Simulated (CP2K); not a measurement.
**PM3 run of GeH2O2 (SMILES [OH][Ge][OH])**

Aim: the vertical singlet–triplet gap of GeH2O2 at PM3, from 2 runs. 

Program for the calculation: CP2K 2026.2.

6 further runs of the same task are left out: 6 set aside as unsound or not needed.

**1. The molecule**

GeH2O2: 5 atoms, total charge 0, spin state singlet. As SMILES, `[OH][Ge][OH]`. The coordinates come from a PBE0-D4/def2-TZVP relaxation. This is one conformer, not always the lowest.

Bond lengths: O1–Ge2 1.790 Å, Ge2–O3 1.790 Å, O1–H4 0.961 Å, O3–H5 0.961 Å. Angles: O1–Ge2–O3 102.4°, Ge2–O1–H4 118.8°, Ge2–O3–H5 118.8°.

**2. A single-point energy at PM3**

Input file molecule.xyz:

```xyz
5

O     -1.341000    -0.099500    -0.377400
Ge    -0.316400    -0.895800     0.855300
O      1.281900    -0.142300     0.570200
H     -0.940900     0.550800    -0.961500
H      1.366400     0.513200    -0.127900
```

Input file calc.inp:

```
&GLOBAL
  PROJECT_NAME calc
  RUN_TYPE ENERGY
  PRINT_LEVEL MEDIUM
&END GLOBAL
&FORCE_EVAL
  METHOD QUICKSTEP
  &DFT
    CHARGE 0
    MULTIPLICITY 1
    &QS
      METHOD PM3
      EPS_DEFAULT 1.0E-10
      &SE
        &COULOMB
          CUTOFF [angstrom] 50
          RC_RANGE [angstrom] 0
        &END COULOMB
        &EXCHANGE
          CUTOFF [angstrom] 50
          RC_RANGE [angstrom] 0
        &END EXCHANGE
      &END SE
    &END QS
    &POISSON
      PERIODIC NONE
      POISSON_SOLVER ANALYTIC
    &END POISSON
    &SCF
      SCF_GUESS ATOMIC
      EPS_SCF 1.0E-06
      MAX_SCF 150
      ADDED_MOS 8
      &DIAGONALIZATION
        ALGORITHM STANDARD
      &END DIAGONALIZATION
      &MIXING
        METHOD DIRECT_P_MIXING
        ALPHA 0.4
      &END MIXING
    &END SCF
    &PRINT
      &MOMENTS
        PERIODIC F
        REFERENCE COM
        MAX_MOMENT 1
      &END MOMENTS
      &MO ON
        ENERGIES T
        OCCUPATION_NUMBERS T
        NDIGITS 6
        &EACH
          QS_SCF 0
        &END EACH
        ADD_LAST NUMERIC
      &END MO
      &HIRSHFELD OFF
      &END HIRSHFELD
    &END PRINT
  &END DFT
  &SUBSYS
    &CELL
      ABC [angstrom] 18.7 17.4 17.8
      PERIODIC NONE
    &END CELL
    &TOPOLOGY
      COORD_FILE_NAME molecule.xyz
      COORD_FILE_FORMAT XYZ
      &CENTER_COORDINATES
      &END CENTER_COORDINATES
    &END TOPOLOGY
  &END SUBSYS
&END FORCE_EVAL
```

On the command line:

```
$ OMP_NUM_THREADS=1 cp2k.psmp calc.inp > calc.out
```

The program printed:

```text
CP2K| version string:                                       CP2K version 2026.2
[...]
 GLOBAL| Method name                                                        CP2K
[...]
 GLOBAL| Run type                                                         ENERGY
[...]
 *** WARNING in qs_environment.F:2210 :: More added MOs requested than     ***
 *** available. The full set of unoccupied MOs will be used. Use           ***
 *** 'ADDED_MOS -1' to always use all available MOs and to get rid of this ***
[...]
                             - Atoms:                                          5
[...]
                             - Spherical basis functions:                     14
[...]
 Number of electrons:                                                         18
[...]
     1 P_Mix/Diag. 0.40E+00    0.0     0.62001149       -22.5911815078 -2.26E+01
[...]
    21 DIIS/Diag.  0.13E-06    0.0     0.00000028       -26.0048922858 -8.81E-12
  *** SCF run converged in    21 steps ***
  Core-core repulsion energy [eV]:                            700.65176413558879
  Core Hamiltonian energy [eV]:                             -1181.29204558644847
  Two-electron integral energy [eV]:                         -453.97764937196814
  Electronic energy [eV]:                                   -1408.28087027243237
  Total energy [eV]:                                         -707.62910613684357
  Atomic reference energy [eV]:                               702.41190034160377
  Heat of formation [kcal/mol]:                              -120.31163332225709
[...]
 SE_DIPOLE| Moment [Debye]         -0.29826661      -0.80040314       0.78991351
 SE_DIPOLE| Derivative [a.u.]       0.00000000       0.00000000       0.00000000
 ENERGY| Total FORCE_EVAL ( QS ) energy [hartree]            -26.004892285783100
[...]
```

It took 0.22 s on 1 thread of Arm Neoverse V2, shared host.

**3. The triplet**

molecule.xyz is that of step 2.

Input file qs.inp:

```
&FORCE_EVAL
 METHOD QS
 &DFT
  MULTIPLICITY 3
  UKS T
  &QS
   METHOD PM3
   EPS_DEFAULT 1.0E-10
   &SE
    &COULOMB
     CUTOFF [angstrom] 50
     RC_RANGE [angstrom] 0
    &END COULOMB
    &EXCHANGE
     CUTOFF [angstrom] 50
     RC_RANGE [angstrom] 0
    &END EXCHANGE
   &END SE
  &END QS
  &POISSON
   PERIODIC NONE
   POISSON_SOLVER ANALYTIC
  &END POISSON
  &SCF
   SCF_GUESS ATOMIC
   EPS_SCF 1.0E-06
   MAX_SCF 150
   ADDED_MOS 8
   &DIAGONALIZATION
    ALGORITHM STANDARD
   &END DIAGONALIZATION
   &MIXING
    METHOD DIRECT_P_MIXING
    ALPHA 0.4
   &END MIXING
  &END SCF
  &PRINT
   &MOMENTS
    PERIODIC F
    REFERENCE COM
    MAX_MOMENT 1
   &END MOMENTS
   &MO ON
    ENERGIES T
    OCCUPATION_NUMBERS T
    NDIGITS 6
    &EACH
     QS_SCF 0
    &END EACH
    ADD_LAST NUMERIC
   &END MO
   &HIRSHFELD OFF
   &END HIRSHFELD
  &END PRINT
 &END DFT
 &SUBSYS
  &CELL
   ABC 18.7 17.4 17.8
   PERIODIC NONE
  &END CELL
  &TOPOLOGY
   COORD_FILE_NAME molecule.xyz
   COORD_FILE_FORMAT XYZ
   &CENTER_COORDINATES
   &END CENTER_COORDINATES
  &END TOPOLOGY
 &END SUBSYS
&END FORCE_EVAL
&GLOBAL
 PROJECT qs
 RUN_TYPE ENERGY
 PRINT_LEVEL MEDIUM
&END GLOBAL
```

On the command line:

```
$ OMP_NUM_THREADS=1 cp2k.psmp -i qs.inp > qs.out 2>&1
```

The program printed:

```text
CP2K| version string:                                       CP2K version 2026.2
[...]
 GLOBAL| Method name                                                        CP2K
[...]
 GLOBAL| Run type                                                         ENERGY
[...]
 *** WARNING in qs_environment.F:2191 :: More ADDED_MOs requested for beta ***
 *** spin than available.                                                  ***
 *** WARNING in qs_environment.F:2210 :: More added MOs requested than     ***
 *** available. The full set of unoccupied MOs will be used. Use           ***
 *** 'ADDED_MOS -1' to always use all available MOs and to get rid of this ***
[...]
                             - Atoms:                                          5
[...]
                             - Spherical basis functions:                     14
[...]
 Number of electrons:                                                         10
[...]
     1 P_Mix/Diag. 0.40E+00    0.0     0.38611259       -22.5911815078 -2.26E+01
[...]
    16 DIIS/Diag.  0.20E-06    0.0     0.00000049       -25.9594340209 -1.62E-11
  *** SCF run converged in    16 steps ***
  Core-core repulsion energy [eV]:                            700.65176413558879
  Core Hamiltonian energy [eV]:                             -1172.09742203594396
  Two-electron integral energy [eV]:                         -469.89293188463466
  Electronic energy [eV]:                                   -1407.04388797826118
  Total energy [eV]:                                         -706.39212384267239
  Atomic reference energy [eV]:                               702.41190034160377
  Heat of formation [kcal/mol]:                               -91.78614170023940
[...]
 SE_DIPOLE| Moment [Debye]         -0.10813281      -0.28762004       0.28658304
 SE_DIPOLE| Derivative [a.u.]       0.00000000       0.00000000       0.00000000
 ENERGY| Total FORCE_EVAL ( QS ) energy [hartree]            -25.959434020937330
[...]
```

It took 0.22 s on 1 thread of Arm Neoverse V2, shared host.

**4. What came out**

Level: PM3.

| quantity | value |
| --- | --- |
| singlet: total energy | -26.00489 Eh |
| singlet: dipole moment | 1.16 D |
| singlet: HOMO energy | -10.18 eV |
| singlet: LUMO energy | -0.21 eV |
| singlet: HOMO–LUMO gap | 9.97 eV |
| singlet: heat of formation | -120.3 kcal/mol |
| triplet: total energy | -25.95943 Eh |
| triplet: dipole moment | 0.42 D |
| triplet: HOMO energy (highest over α and β) | -8.66 eV |
| triplet: LUMO energy (lowest over α and β) | -1.21 eV |
| triplet: heat of formation | -91.8 kcal/mol |
| vertical energy of the triplet above the singlet | 1.237 eV |

**Reading.** At this shape the triplet lies 1.24 eV (29 kcal/mol) above the singlet.
